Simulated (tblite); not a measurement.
# singlet CH3F2Ge+: levels of theory compared

Aim: a comparison of 3 runs (GFN1-xTB, GFN2-xTB, IPEA1-xTB) of singlet CH3F2Ge+. 

The results are computed with tblite 0.8.0.

20 further runs of the same task are left out: 20 set aside as unsound or not needed.

## Step 1: The molecule

The species is CH3F2Ge+ (7 atoms), meant as a singlet with charge +1. SMILES of the parent species: `[CH3][Ge]([F])[F]`. Geometry: a GFN2-xTB relaxation, a rough one for these elements and not checked as a minimum. That shape belongs to the parent species and isn't relaxed for this state.

Bond lengths: C1–Ge2 2.144 Å, Ge2–F3 1.819 Å, Ge2–F4 1.819 Å, C1–H5 1.081 Å, C1–H6 1.081 Å, C1–H7 1.082 Å. Angles: C1–Ge2–F3 98.2°, C1–Ge2–F4 98.2°, F3–Ge2–F4 97.0°, Ge2–C1–H5 107.3°, Ge2–C1–H6 107.3°, Ge2–C1–H7 101.9°, H5–C1–H6 113.2°, H5–C1–H7 113.1°, H6–C1–H7 113.1°.

## Step 2: Energy and forces at GFN1-xTB (run 1)

File geom.xyz:

```xyz
7

C     -0.316160     0.854350    -0.211740
Ge    -0.214570    -1.044250     0.779120
F      1.555690    -1.024870     1.196040
F     -0.082090    -2.100140    -0.695950
H     -1.270080     0.901450    -0.717880
H     -0.195720     1.618430     0.543240
H      0.522930     0.795040    -0.892840
```

File job.py:

```python
# GFN1-xTB energy and gradient with ASE
import json
import numpy as np
from ase.io import read
from tblite.ase import TBLite
from ase.units import Debye

molecule = read("geom.xyz")
start = molecule.get_positions()

molecule.calc = TBLite(method="GFN1-xTB", charge=1, multiplicity=1, accuracy=0.1)
print(f"Potential energy: {molecule.get_potential_energy():.6f} eV")
print(f"Dipole: {np.linalg.norm(molecule.get_dipole_moment()) / Debye:.4f} D")
print("Charges:", np.round(molecule.get_charges(), 4))
print("Forces (eV/angstrom):")
for a, F in zip(molecule, molecule.get_forces()):
    print(f"{a.symbol:<2} {F[0]:11.6f} {F[1]:11.6f} {F[2]:11.6f}")
json.dump(dict(energy=molecule.get_potential_energy(), forces=molecule.get_forces().tolist(), dipole=molecule.get_dipole_moment().tolist(), charges=molecule.get_charges().tolist(),
               symbols=molecule.get_chemical_symbols(), start=start.tolist(), final=molecule.positions.tolist()), open("results.json", "w"))
```

Started as:

```
$ python job.py
```

Log:

```text
------------------------------------------------------------
  cycle        total energy    energy error   density error
------------------------------------------------------------
      1     -13.91194868932  -1.3968832E+01   7.1475533E-01
      2     -12.01703368736   1.8949150E+00   1.2611187E+00
      3     -13.98345988335  -1.9664262E+00   4.9455198E-01
      4     -15.05223600586  -1.0687761E+00   2.2316009E-01
      5     -15.13108703053  -7.8851025E-02   1.3146818E-01
      6     -15.12053097373   1.0556057E-02   1.2797799E-01
      7     -15.14852567500  -2.7994701E-02   5.5264759E-02
      8     -15.14769439369   8.3128132E-04   4.5682204E-02
      9     -15.15050912660  -2.8147329E-03   1.7326463E-02
     10     -15.15100270622  -4.9357961E-04   4.5645694E-03
     11     -15.15105153910  -4.8832888E-05   7.4827401E-04
     12     -15.15105191712  -3.7802038E-07   1.8536422E-04
     13     -15.15105191001   7.1181283E-09   6.6192924E-05
     14     -15.15105189878   1.1229961E-08   9.1619938E-05
     15     -15.15105192109  -2.2316685E-08   1.1946531E-05
     16     -15.15105192148  -3.8774672E-10   1.8411370E-06
------------------------------------------------------------

 total:                                   0.010 sec
Potential energy: -412.281123 eV
Dipole: 5.5487 D
Charges: [ 0.0617  0.9129 -0.1886 -0.1886  0.129   0.1289  0.1446]
Forces (eV/angstrom):
C    -0.424868   -0.885135    0.869605
Ge    2.143453    1.003879   -2.426139
F    -1.444770   -0.269555    0.029080
F    -0.296240    0.485381    1.356335
H    -0.252372   -0.083614   -0.064455
H     0.019804    0.099322    0.253524
H     0.254993   -0.350278   -0.017949
```

It took 1.6 s on 1 thread of Intel Xeon at 2.50GHz (Skylake/Cascade Lake), shared host.

## Step 3: Energy and gradient at GFN2-xTB (run 2)

File calc.py:

```python
import json
import numpy as np
from ase import Atoms
from tblite.ase import TBLite
from ase.units import kJ, mol as mol_
from ase.units import Debye

molecule = Atoms(
    symbols=["C", "Ge", "F", "F", "H", "H", "H"],
    positions=[
        [-0.316160, 0.854350, -0.211740],
        [-0.214570, -1.044250, 0.779120],
        [1.555690, -1.024870, 1.196040],
        [-0.082090, -2.100140, -0.695950],
        [-1.270080, 0.901450, -0.717880],
        [-0.195720, 1.618430, 0.543240],
        [0.522930, 0.795040, -0.892840],
    ],
)
start = molecule.get_positions()

molecule.calc = TBLite(
    method="GFN2-xTB",
    charge=1,
    accuracy=0.1,
    spin_polarization=1.0,
    verbosity=0,
)
print(f"Potential energy: {molecule.get_potential_energy() / (kJ / mol_):.6f} kJ/mol")
print(f"Dipole: {np.linalg.norm(molecule.get_dipole_moment()) / Debye:.4f} D")
for a, q in zip(molecule, molecule.get_charges()):
    print(f"{a.symbol}{a.index + 1} {q:+.4f}")
print("Forces (eV/angstrom):")
for a, F in zip(molecule, molecule.get_forces()):
    print(f"{a.symbol:<2} {F[0]:11.6f} {F[1]:11.6f} {F[2]:11.6f}")
json.dump(dict(energy=molecule.get_potential_energy(), forces=molecule.get_forces().tolist(), dipole=molecule.get_dipole_moment().tolist(), charges=molecule.get_charges().tolist(),
               symbols=molecule.get_chemical_symbols(), start=start.tolist(), final=molecule.positions.tolist()), open("results.json", "w"))
```

Started as:

```
$ python calc.py
```

Log:

```text
Potential energy: -38349.735014 kJ/mol
Dipole: 4.8254 D
C1 -0.0667
Ge2 +0.6090
F3 -0.1094
F4 -0.1093
H5 +0.2217
H6 +0.2216
H7 +0.2331
Forces (eV/angstrom):
C    -0.432781    0.247757    0.232814
Ge    1.643759   -0.030624   -1.405830
F    -0.943176   -0.222210    0.155305
F    -0.285294    0.210582    0.915642
H    -0.488870   -0.113098   -0.167018
H     0.050219    0.247409    0.464146
H     0.456143   -0.339815   -0.195059
```

It took 0.43 s on 1 thread of Intel Xeon at 2.50GHz (Skylake/Cascade Lake), shared host.

## Step 4: Energy and gradient at IPEA1-xTB (run 3)

File script.py:

```python
import json
import numpy as np
from ase import Atoms
from ase.units import Bohr
from tblite.ase import TBLite
from ase.units import kcal, mol as mol_
from ase.units import Debye

atoms = Atoms(["C", "Ge", "F", "F", "H", "H", "H"], positions=Bohr * np.array([
    [-0.597456, 1.614488, -0.400131],
    [-0.405479, -1.973347, 1.472323],
    [2.939828, -1.936724, 2.260188],
    [-0.155128, -3.968689, -1.315155],
    [-2.400103, 1.703494, -1.356597],
    [-0.369857, 3.058389, 1.026575],
    [0.988194, 1.502408, -1.687223],
]))
start = atoms.get_positions()

atoms.calc = TBLite(
    method="IPEA1-xTB",
    charge=1,
    accuracy=0.1,
    spin_polarization=1.0,
    verbosity=0,
)
print(f"Energy: {atoms.get_potential_energy() / (kcal / mol_):.6f} kcal/mol")
print(f"Dipole: {np.linalg.norm(atoms.get_dipole_moment()) / Debye:.4f} D")
print("Charges:", np.round(atoms.get_charges(), 4))
print("Forces (eV/angstrom):")
for a, F in zip(atoms, atoms.get_forces()):
    print(f"{a.symbol:<2} {F[0]:11.6f} {F[1]:11.6f} {F[2]:11.6f}")
json.dump(dict(energy=atoms.get_potential_energy(), forces=atoms.get_forces().tolist(), dipole=atoms.get_dipole_moment().tolist(), charges=atoms.get_charges().tolist(),
               symbols=atoms.get_chemical_symbols(), start=start.tolist(), final=atoms.positions.tolist()), open("results.json", "w"))
```

Started as:

```
$ python script.py
```

Log:

```text
Energy: -10384.645483 kcal/mol
Dipole: 5.0399 D
Charges: [ 0.0947  0.459  -0.0638 -0.0638  0.1896  0.1896  0.1947]
Forces (eV/angstrom):
C    -0.599234   -1.581948    1.416059
Ge    2.760187    2.330192   -3.713812
F    -1.710416   -0.344383    0.213163
F    -0.487706    0.459850    1.625670
H    -0.695639   -0.310691   -0.142099
H     0.063017    0.197214    0.745022
H     0.669790   -0.750234   -0.144003
```

It took 0.43 s on 1 thread of Intel Xeon at 2.50GHz (Skylake/Cascade Lake), shared host.

## Step 5: Overview of the runs

| run | level | spin polarization | energy (Eh) | largest force (eV/Å) | wall time |
| --- | --- | --- | --- | --- | --- |
| 1 | GFN1-xTB | – | -15.151052 | 3.389 | 1.6 s |
| 2 | GFN2-xTB | 1 | -14.606643 | 2.163 | 0.43 s |
| 3 | IPEA1-xTB | 1 | -16.548986 | 5.181 | 0.43 s |

## Step 6: Results

| quantity | value |
| --- | --- |
| run 3: total energy | -16.54899 Eh |
| run 3: largest force on an atom | 5.181 eV/Å |

In words: Force-field and semi-empirical energies have zeros of their own, so their totals don't compare. All runs together took 2.4 s, the longest 1.6 s.
